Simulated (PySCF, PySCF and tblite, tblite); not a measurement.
# C₅H₁₁NO: a scan of pyramidal angle

How do energy and shieldings of C₅H₁₁NO (`CON1CC1(C)C`) change along pyramidal angle?

Computed with tblite 0.8.0 (tight binding) and PySCF 2.14.0 (DFT, with response routines of our own); each step states its level. Atoms count from 0 throughout.

## Step 1: The molecule as given

18 atoms, charge 0, multiplicity 1; geometry from: force field or distance geometry start.

Bonds of the start (Å): C0–H7 1.10, C0–H8 1.10, C0–H9 1.08, C0–O1 1.43, C3–C4 1.50, C3–H10 1.09, C3–H11 1.09, C4–C5 1.50, C4–C6 1.52, C5–H12 1.09, C5–H13 1.09, C5–H14 1.10, C6–H15 1.09, C6–H16 1.09, C6–H17 1.10, N2–C3 1.46, N2–C4 1.48, O1–N2 1.45.

## Step 2: GFN2-xTB relaxation, start minimum

The job: settings as JSON, then the geometry in Å.

```
{"job": {"xc": "GFN2-xTB", "basis": "xTB", "kind": "relax"}, "charge": 0, "multiplicity": 1}
C      2.710900    -0.212500    -0.219700
O      1.401000    -0.731700    -0.483800
N      0.534500    -0.281800     0.594700
C     -0.570100    -1.225300     0.708700
C     -0.785900     0.104400     0.047600
C     -1.529700     1.175200     0.797200
C     -1.015500     0.132300    -1.451600
H      2.686900     0.889700    -0.220900
H      3.090100    -0.580200     0.740100
H      3.368200    -0.549600    -1.009300
H     -0.952500    -1.379800     1.718800
H     -0.522100    -2.135400     0.117900
H     -1.245500     2.169700     0.444300
H     -2.601000     1.056600     0.664500
H     -1.317900     1.150100     1.876800
H     -0.633700    -0.762300    -1.940000
H     -0.536600     1.011200    -1.889800
H     -2.090200     0.175700    -1.663000
```

Started as:

```sh
OMP_NUM_THREADS=1 python ens_run.py task.json out
```

This one command runs the whole study; its stages follow in the order run.

What it wrote:

```text
step      E/eV     max force
  0    -632.23981    1.475
  1    -632.30310    0.489
  2    -632.31791    0.282
  3    -632.32652    0.207
  4    -632.33383    0.182
  5    -632.33818    0.145
  6    -632.34156    0.131
  7    -632.34389    0.136
  8    -632.34562    0.098
  9    -632.34678    0.091
 10    -632.34760    0.066
 11    -632.34830    0.073
 12    -632.34900    0.070
 13    -632.34966    0.064
 14    -632.35025    0.073
 15    -632.35086    0.059
 16    -632.35152    0.075
 17    -632.35219    0.066
 18    -632.35279    0.055
 19    -632.35334    0.053
 20    -632.35393    0.074
 21    -632.35462    0.081
 22    -632.35541    0.073
 23    -632.35626    0.071
 24    -632.35713    0.070
 25    -632.35788    0.074
 26    -632.35846    0.057
 27    -632.35889    0.063
 28    -632.35931    0.061
 29    -632.35978    0.057
 30    -632.36017    0.049
 31    -632.36043    0.031
 32    -632.36061    0.031
 33    -632.36078    0.031
 34    -632.36097    0.030
 35    -632.36114    0.031
 36    -632.36130    0.031
 37    -632.36148    0.032
 38    -632.36166    0.030
 39    -632.36179    0.026
 40    -632.36188    0.024
 41    -632.36194    0.019
 42    -632.36202    0.024
 43    -632.36209    0.023
 44    -632.36214    0.015
 45    -632.36218    0.016
 46    -632.36222    0.016
 47    -632.36226    0.017
 48    -632.36231    0.016
 49    -632.36236    0.020
 50    -632.36241    0.024
 51    -632.36248    0.021
 52    -632.36256    0.022
 53    -632.36264    0.020
 54    -632.36272    0.022
 55    -632.36281    0.023
 56    -632.36291    0.027
 57    -632.36301    0.031
 58    -632.36312    0.024
 59    -632.36323    0.023
 60    -632.36333    0.027
 61    -632.36341    0.020
 62    -632.36344    0.013
 63    -632.36346    0.008
 64    -632.36347    0.011
 65    -632.36348    0.010
 66    -632.36349    0.010
 67    -632.36350    0.008
 68    -632.36351    0.008
 69    -632.36352    0.008
 70    -632.36353    0.006
 71    -632.36354    0.005
 72    -632.36354    0.005
 73    -632.36355    0.005
 74    -632.36355    0.004
 75    -632.36355    0.003
 76    -632.36356    0.004
 77    -632.36356    0.006
 78    -632.36356    0.005
 79    -632.36357    0.005
 80    -632.36357    0.005
 81    -632.36358    0.006
 82    -632.36359    0.008
 83    -632.36360    0.009
 84    -632.36361    0.010
 85    -632.36362    0.008
 86    -632.36363    0.007
 87    -632.36364    0.008
 88    -632.36365    0.005
 89    -632.36366    0.005
 90    -632.36366    0.005
 91    -632.36367    0.008
 92    -632.36368    0.011
 93    -632.36369    0.011
 94    -632.36371    0.008
 95    -632.36371    0.005
 96    -632.36372    0.004
 97    -632.36372    0.004
 98    -632.36372    0.003
 99    -632.36373    0.002
```

Relaxing gained 0.124 eV and moved the atoms by 0.13 Å on average (rms).

## Step 3: Relaxed scan, pyramidal angle

The job: settings as JSON, then the geometry in Å.

```
{"job": {"xc": "GFN2-xTB", "basis": "xTB", "coordinate": [["t", [4, 1, 3, 2], 0.3333333333333333], ["t", [1, 3, 4, 2], 0.3333333333333333], ["t", [3, 4, 1, 2], 0.3333333333333333]], "kind": "drive"}, "charge": 0, "multiplicity": 1}
C      2.692477    -0.182258    -0.170728
O      1.439610    -0.753194    -0.451373
N      0.489213    -0.340921     0.531369
C     -0.628659    -1.247510     0.675701
C     -0.809599     0.072097     0.022411
C     -1.443974     1.199609     0.804993
C     -1.058898     0.112905    -1.466383
H      2.652267     0.909999    -0.224505
H      3.049565    -0.480429     0.819154
H      3.361632    -0.566255    -0.938585
H     -0.948678    -1.405783     1.696302
H     -0.635232    -2.130125     0.049415
H     -1.132322     2.161218     0.402427
H     -2.528603     1.132347     0.742363
H     -1.143952     1.147027     1.847627
H     -0.480158    -0.658691    -1.968165
H     -0.767032     1.081252    -1.869516
H     -2.116414    -0.044969    -1.669995
```

What it wrote:

```text
point  coordinate     E/eV
  0    -51.000     -632.36366
  1    -39.800     -632.10973
  2    -19.700     -631.63011
  3      0.200     -631.51858
  4     19.900     -631.68713
  5     38.000     -632.03324
  6     50.900     -632.24080
  7     56.600     -632.17639
```

The highest point is number 3, 19.5 kcal/mol above the first.

## Step 4: Relaxed scan, pyramidal angle

job is that of step 3.

What it wrote:

```text
point  coordinate     E/eV
  0    -56.700     -632.18923
```

## Step 5: Shieldings, coordinate held at 56.6: PBE0/pcSseg-1

The job: settings as JSON, then the geometry in Å.

```
{"job": {"kind": "nmr", "xc": "PBE0", "basis": "pcSseg-1", "every": 1, "pop": false}, "charge": 0, "multiplicity": 1}
C      2.689903    -0.371566     0.424718
O      1.393276     0.166546     0.460222
N      0.472334    -0.672429    -0.289587
C     -0.584541    -1.004082     0.691992
C     -0.810787     0.067940    -0.263339
C     -0.852906     1.510799     0.177744
C     -1.690130    -0.223701    -1.462604
H      2.721658    -1.367045     0.881133
H      3.068899    -0.434760    -0.599653
H      3.302101     0.318426     1.003559
H     -0.359744    -0.760974     1.721106
H     -1.057672    -1.966163     0.541059
H     -0.430557     2.148936    -0.596089
H     -1.889312     1.799410     0.343820
H     -0.289996     1.661648     1.093719
H     -1.507212    -1.230083    -1.829024
H     -1.480823     0.479663    -2.265376
H     -2.738419    -0.131753    -1.183142
```

What it wrote:

```text
coarse grid: 14400 points
cycle   1  E = -326.4896910636  dE =  8.167e-01  |g| = 5.751e-01  |ddm| = 3.613e+00
cycle   2  E = -326.4285687441  dE =  6.112e-02  |g| = 8.273e-01  |ddm| = 9.889e-01
cycle   3  E = -326.5548279903  dE = -1.263e-01  |g| = 1.333e-01  |ddm| = 6.286e-01
cycle   4  E = -326.5581295076  dE = -3.302e-03  |g| = 3.711e-02  |ddm| = 1.227e-01
cycle   5  E = -326.5584340916  dE = -3.046e-04  |g| = 6.347e-03  |ddm| = 3.142e-02
cycle   6  E = -326.5584399209  dE = -5.829e-06  |g| = 3.591e-03  |ddm| = 8.061e-03
cycle   7  E = -326.5584426462  dE = -2.725e-06  |g| = 4.655e-04  |ddm| = 2.962e-03
final grid: 137336 points
cycle   8  E = -326.6098158002  dE = -3.847e-05  |g| = 1.147e-02  |ddm| = 3.400e-02
cycle   9  E = -326.6097904838  dE =  2.532e-05  |g| = 1.646e-02  |ddm| = 1.863e-02
cycle  10  E = -326.6098431431  dE = -5.266e-05  |g| = 2.348e-03  |ddm| = 1.143e-02
cycle  11  E = -326.6098442516  dE = -1.109e-06  |g| = 2.154e-04  |ddm| = 1.783e-03
cycle  12  E = -326.6098442560  dE = -4.465e-09  |g| = 1.615e-04  |ddm| = 3.055e-04
cycle  13  E = -326.6098442616  dE = -5.518e-09  |g| = 1.781e-05  |ddm| = 1.367e-04
cycle  14  E = -326.6098442616  dE = -5.707e-11  |g| = 6.762e-06  |ddm| = 2.295e-05
converged SCF energy = -326.6098442616

GIAO shielding tensors (ppm)
atom      isotropic    diamagn.    paramagn.     s11        s22        s33       span
  0 C      126.130     242.555    -116.425     96.551     99.792    182.047     85.496
  1 O      172.793     399.049    -226.256     25.809    117.834    374.736    348.927
  2 N      104.654     315.509    -210.855     -9.742     23.829    299.875    309.616
  3 C      140.546     253.635    -113.089    100.285    144.138    177.215     76.930
  4 C      145.088     254.138    -109.049     97.093    153.756    184.416     87.323
  5 C      166.474     245.132     -78.658    151.948    161.526    185.949     34.002
  6 C      159.163     244.577     -85.414    138.008    150.188    189.293     51.285
  7 H       28.030      29.405      -1.375     23.635     26.199     34.255     10.620
  8 H       27.912      29.390      -1.478     23.606     26.092     34.039     10.434
  9 H       28.199      28.798      -0.599     24.367     25.241     34.989     10.622
 10 H       30.208      32.871      -2.663     25.826     28.904     35.894     10.068
 11 H       30.155      32.704      -2.549     25.028     27.334     38.103     13.075
 12 H       30.246      30.304      -0.057     26.593     27.575     36.571      9.978
 13 H       30.510      29.587       0.923     26.511     28.112     36.906     10.396
 14 H       30.119      30.685      -0.566     24.309     29.629     36.419     12.109
 15 H       31.267      30.160       1.107     26.295     29.035     38.470     12.175
 16 H       30.231      29.580       0.651     26.387     27.913     36.394     10.007
 17 H       30.509      28.847       1.662     26.446     27.773     37.309     10.863
```

Run time: 36 s. Hardware: 1 thread of Arm Neoverse N1, shared host; peak memory 0.78 GiB.

In short: HOMO -6.78 eV, LUMO 1.73 eV; dipole 0.77 D.

## Step 6: Shieldings, coordinate held at 0.2: PBE0/pcSseg-1

The job: settings as JSON, then the geometry in Å.

```
{"job": {"kind": "nmr", "xc": "PBE0", "basis": "pcSseg-1", "every": 1, "pop": false}, "charge": 0, "multiplicity": 1}
C      2.660861    -0.024185     0.295156
O      1.784794    -0.619462    -0.660187
N      0.475731    -0.630979    -0.266584
C     -0.505273    -1.347723     0.428557
C     -0.770700    -0.005931    -0.242226
C     -0.969288     1.217988     0.637770
C     -1.591022     0.023603    -1.518950
H      2.413689     1.028968     0.454096
H      2.620103    -0.557232     1.249190
H      3.656925    -0.109752    -0.133019
H     -0.458851    -1.390402     1.518019
H     -0.905469    -2.255967    -0.019787
H     -0.680686     2.118493     0.098434
H     -2.015343     1.310086     0.922866
H     -0.366911     1.145042     1.539932
H     -1.359896    -0.842851    -2.131701
H     -1.363714     0.921500    -2.089869
H     -2.653903     0.020508    -1.286029
```

What it wrote:

```text
coarse grid: 14400 points
cycle   1  E = -326.4583744681  dE =  9.676e-01  |g| = 4.810e-01  |ddm| = 3.689e+00
cycle   2  E = -326.4472302196  dE =  1.114e-02  |g| = 5.606e-01  |ddm| = 8.742e-01
cycle   3  E = -326.5097602026  dE = -6.253e-02  |g| = 9.825e-02  |ddm| = 4.843e-01
cycle   4  E = -326.5112456484  dE = -1.485e-03  |g| = 3.475e-02  |ddm| = 8.295e-02
cycle   5  E = -326.5115007019  dE = -2.551e-04  |g| = 5.293e-03  |ddm| = 3.303e-02
cycle   6  E = -326.5115058427  dE = -5.141e-06  |g| = 2.566e-03  |ddm| = 6.832e-03
final grid: 137336 points
cycle   7  E = -326.5632290779  dE = -2.948e-05  |g| = 1.257e-02  |ddm| = 2.958e-02
cycle   8  E = -326.5631911780  dE =  3.790e-05  |g| = 1.890e-02  |ddm| = 2.360e-02
cycle   9  E = -326.5632618336  dE = -7.066e-05  |g| = 1.750e-03  |ddm| = 1.445e-02
cycle  10  E = -326.5632624900  dE = -6.565e-07  |g| = 1.276e-04  |ddm| = 1.519e-03
cycle  11  E = -326.5632624921  dE = -2.082e-09  |g| = 8.908e-05  |ddm| = 2.361e-04
cycle  12  E = -326.5632624939  dE = -1.818e-09  |g| = 1.486e-05  |ddm| = 8.415e-05
cycle  13  E = -326.5632624940  dE = -4.752e-11  |g| = 3.274e-06  |ddm| = 1.717e-05
converged SCF energy = -326.5632624940

GIAO shielding tensors (ppm)
atom      isotropic    diamagn.    paramagn.     s11        s22        s33       span
  0 C      121.144     246.188    -125.044     85.402     95.735    182.295     96.893
  1 O      252.487     392.198    -139.712    191.075    215.923    350.462    159.387
  2 N      108.442     325.299    -216.856     75.006     87.423    162.898     87.892
  3 C      148.522     253.137    -104.615    116.517    138.671    190.378     73.861
  4 C      141.615     250.432    -108.817     97.369    141.408    186.068     88.699
  5 C      160.067     246.989     -86.922    134.625    156.459    189.116     54.491
  6 C      160.540     245.381     -84.841    134.699    156.436    190.486     55.787
  7 H       28.351      30.881      -2.530     24.671     27.017     33.366      8.696
  8 H       28.178      30.195      -2.017     24.919     26.139     33.477      8.558
  9 H       28.009      28.873      -0.865     24.571     25.021     34.434      9.864
 10 H       29.209      32.292      -3.083     24.039     27.756     35.830     11.791
 11 H       29.452      31.623      -2.171     24.039     27.449     36.869     12.830
 12 H       29.976      30.674      -0.699     27.244     27.835     34.847      7.603
 13 H       30.140      29.740       0.400     26.181     27.752     36.486     10.304
 14 H       30.879      31.375      -0.496     26.790     29.095     36.753      9.963
 15 H       30.837      29.964       0.873     26.446     28.727     37.338     10.892
 16 H       30.025      29.621       0.404     26.796     28.156     35.124      8.327
 17 H       30.257      28.821       1.436     26.477     27.720     36.575     10.098
```

It took 35 s on 1 thread of Arm Neoverse N1, shared host; peak memory 0.81 GiB.

In short: HOMO -5.58 eV, LUMO 1.20 eV; dipole 1.58 D.

## Step 7: Shieldings, coordinate held at -56.7: PBE0/pcSseg-1

The job: settings as JSON, then the geometry in Å.

```
{"job": {"kind": "nmr", "xc": "PBE0", "basis": "pcSseg-1", "every": 1, "pop": false}, "charge": 0, "multiplicity": 1}
C      2.603632    -0.198281    -0.300531
O      1.357810    -0.846525    -0.291746
N      0.502386    -0.302085     0.750451
C     -0.640984    -1.228385     0.734702
C     -0.777551     0.062628     0.080799
C     -1.534798     1.154364     0.808607
C     -0.858923     0.164034    -1.422803
H      2.496738     0.873249    -0.498004
H      3.130127    -0.336404     0.648482
H      3.167460    -0.665419    -1.106221
H     -1.100066    -1.398956     1.699829
H     -0.503071    -2.115769     0.132896
H     -1.257465     2.131413     0.418716
H     -2.606854     1.018204     0.673942
H     -1.303628     1.126067     1.869940
H     -0.387957    -0.690158    -1.900546
H     -0.368193     1.072572    -1.768406
H     -1.906460     0.202262    -1.715737
```

What it wrote:

```text
coarse grid: 14400 points
cycle   1  E = -326.4908171686  dE =  8.160e-01  |g| = 5.715e-01  |ddm| = 3.614e+00
cycle   2  E = -326.4315869092  dE =  5.923e-02  |g| = 8.197e-01  |ddm| = 9.936e-01
cycle   3  E = -326.5552060776  dE = -1.236e-01  |g| = 1.331e-01  |ddm| = 6.411e-01
cycle   4  E = -326.5585071615  dE = -3.301e-03  |g| = 3.761e-02  |ddm| = 1.252e-01
cycle   5  E = -326.5588211998  dE = -3.140e-04  |g| = 6.085e-03  |ddm| = 3.222e-02
cycle   6  E = -326.5588265670  dE = -5.367e-06  |g| = 3.390e-03  |ddm| = 7.832e-03
cycle   7  E = -326.5588289948  dE = -2.428e-06  |g| = 4.501e-04  |ddm| = 2.817e-03
final grid: 137336 points
cycle   8  E = -326.6102511097  dE = -3.779e-05  |g| = 1.164e-02  |ddm| = 3.376e-02
cycle   9  E = -326.6102227002  dE =  2.841e-05  |g| = 1.706e-02  |ddm| = 1.945e-02
cycle  10  E = -326.6102788482  dE = -5.615e-05  |g| = 2.304e-03  |ddm| = 1.229e-02
cycle  11  E = -326.6102799238  dE = -1.076e-06  |g| = 2.263e-04  |ddm| = 1.806e-03
cycle  12  E = -326.6102799290  dE = -5.191e-09  |g| = 1.664e-04  |ddm| = 3.181e-04
cycle  13  E = -326.6102799349  dE = -5.864e-09  |g| = 1.828e-05  |ddm| = 1.405e-04
cycle  14  E = -326.6102799349  dE = -6.332e-11  |g| = 5.701e-06  |ddm| = 2.271e-05
converged SCF energy = -326.6102799349

GIAO shielding tensors (ppm)
atom      isotropic    diamagn.    paramagn.     s11        s22        s33       span
  0 C      125.010     243.479    -118.468     95.499     97.384    182.148     86.649
  1 O      179.008     397.808    -218.800     63.855    100.558    372.612    308.758
  2 N      103.976     314.669    -210.693     -2.557     16.555    297.930    300.486
  3 C      141.183     254.167    -112.984    106.725    144.251    172.573     65.848
  4 C      144.167     253.577    -109.410     94.879    152.468    185.153     90.274
  5 C      159.317     245.038     -85.722    139.317    149.365    189.267     49.950
  6 C      166.656     245.395     -78.740    150.906    161.654    187.407     36.500
  7 H       28.228      30.527      -2.299     23.522     26.970     34.193     10.671
  8 H       27.795      29.166      -1.372     23.506     25.824     34.054     10.548
  9 H       28.189      28.835      -0.646     24.659     24.932     34.975     10.316
 10 H       30.138      32.419      -2.281     25.028     27.348     38.040     13.012
 11 H       30.171      32.729      -2.558     25.505     29.043     35.965     10.461
 12 H       30.267      30.013       0.253     26.417     28.022     36.361      9.944
 13 H       30.468      28.990       1.478     26.327     27.702     37.375     11.047
 14 H       31.200      30.303       0.897     26.352     28.909     38.341     11.988
 15 H       30.121      30.714      -0.593     24.672     29.340     36.350     11.678
 16 H       30.320      30.672      -0.353     26.611     27.904     36.444      9.833
 17 H       30.451      29.545       0.907     26.480     28.020     36.853     10.373
```

It took 35 s on 1 thread of Arm Neoverse N1, shared host; peak memory 0.81 GiB.

Key values: HOMO -6.73 eV, LUMO 1.60 eV; dipole 0.97 D.

## Step 8: Shieldings, coordinate held at 38: PBE0/pcSseg-1

The job: settings as JSON, then the geometry in Å.

```
{"job": {"kind": "nmr", "xc": "PBE0", "basis": "pcSseg-1", "every": 1, "pop": false}, "charge": 0, "multiplicity": 1}
C      2.408609     0.046817     0.482471
O      1.817649    -0.487317    -0.693387
N      0.471536    -0.779778    -0.702685
C     -0.360872    -1.371526     0.290993
C     -0.699699    -0.046812    -0.347751
C     -0.688596     1.194607     0.523323
C     -1.740332     0.001032    -1.446202
H      2.136528     1.094495     0.639604
H      2.151792    -0.542790     1.368133
H      3.480199    -0.023227     0.306697
H     -0.072620    -1.355353     1.339321
H     -0.854901    -2.285282    -0.013079
H     -0.325494     2.050748    -0.044162
H     -1.703678     1.410721     0.852174
H     -0.067093     1.068468     1.406419
H     -1.644334    -0.872457    -2.082922
H     -1.603143     0.891077    -2.056127
H     -2.739342     0.023071    -1.014706
```

What it wrote:

```text
coarse grid: 14400 points
cycle   1  E = -326.4723367226  dE =  9.223e-01  |g| = 5.364e-01  |ddm| = 3.665e+00
cycle   2  E = -326.4518273420  dE =  2.051e-02  |g| = 6.526e-01  |ddm| = 9.892e-01
cycle   3  E = -326.5320497874  dE = -8.022e-02  |g| = 1.177e-01  |ddm| = 5.594e-01
cycle   4  E = -326.5343363154  dE = -2.287e-03  |g| = 3.334e-02  |ddm| = 1.059e-01
cycle   5  E = -326.5345790962  dE = -2.428e-04  |g| = 6.745e-03  |ddm| = 3.394e-02
cycle   6  E = -326.5345883309  dE = -9.235e-06  |g| = 2.754e-03  |ddm| = 8.642e-03
final grid: 137336 points
cycle   7  E = -326.5868126206  dE = -4.220e-05  |g| = 1.322e-02  |ddm| = 3.539e-02
cycle   8  E = -326.5867703033  dE =  4.232e-05  |g| = 1.989e-02  |ddm| = 2.464e-02
cycle   9  E = -326.5868492846  dE = -7.898e-05  |g| = 1.856e-03  |ddm| = 1.532e-02
cycle  10  E = -326.5868500151  dE = -7.305e-07  |g| = 1.915e-04  |ddm| = 1.669e-03
cycle  11  E = -326.5868500211  dE = -5.963e-09  |g| = 1.039e-04  |ddm| = 2.877e-04
cycle  12  E = -326.5868500234  dE = -2.349e-09  |g| = 2.481e-05  |ddm| = 1.033e-04
cycle  13  E = -326.5868500236  dE = -1.247e-10  |g| = 3.650e-06  |ddm| = 2.262e-05
converged SCF energy = -326.5868500236

GIAO shielding tensors (ppm)
atom      isotropic    diamagn.    paramagn.     s11        s22        s33       span
  0 C      132.125     246.886    -114.761    100.287    115.848    180.241     79.954
  1 O      247.328     390.625    -143.297    179.779    217.115    345.091    165.313
  2 N      106.339     316.805    -210.467      5.421     92.485    221.111    215.690
  3 C      156.622     254.495     -97.873    125.739    147.773    196.355     70.616
  4 C      146.980     252.944    -105.964    101.916    147.644    191.380     89.464
  5 C      165.382     247.282     -81.900    149.370    160.845    185.931     36.561
  6 C      156.328     245.091     -88.763    127.443    151.819    189.723     62.280
  7 H       28.619      30.899      -2.279     23.864     28.059     33.935     10.070
  8 H       28.509      30.480      -1.971     25.219     26.527     33.782      8.564
  9 H       28.238      28.594      -0.355     24.133     25.680     34.903     10.770
 10 H       29.591      32.885      -3.294     25.218     28.710     34.846      9.628
 11 H       30.423      31.822      -1.400     24.393     27.264     39.610     15.217
 12 H       30.052      30.720      -0.669     26.747     27.436     35.972      9.225
 13 H       30.074      29.974       0.100     25.916     27.928     36.377     10.461
 14 H       30.681      31.774      -1.092     25.884     29.624     36.536     10.652
 15 H       30.886      29.944       0.941     26.194     28.797     37.666     11.471
 16 H       30.006      29.449       0.557     26.570     27.710     35.738      9.168
 17 H       30.594      29.006       1.588     26.620     27.978     37.182     10.562
```

Wall time 36 s (1 thread of Arm Neoverse N1, shared host); peak memory 0.81 GiB.

Key values: HOMO -6.23 eV, LUMO 1.34 eV; dipole 2.65 D.

[end of part 1 of 4]
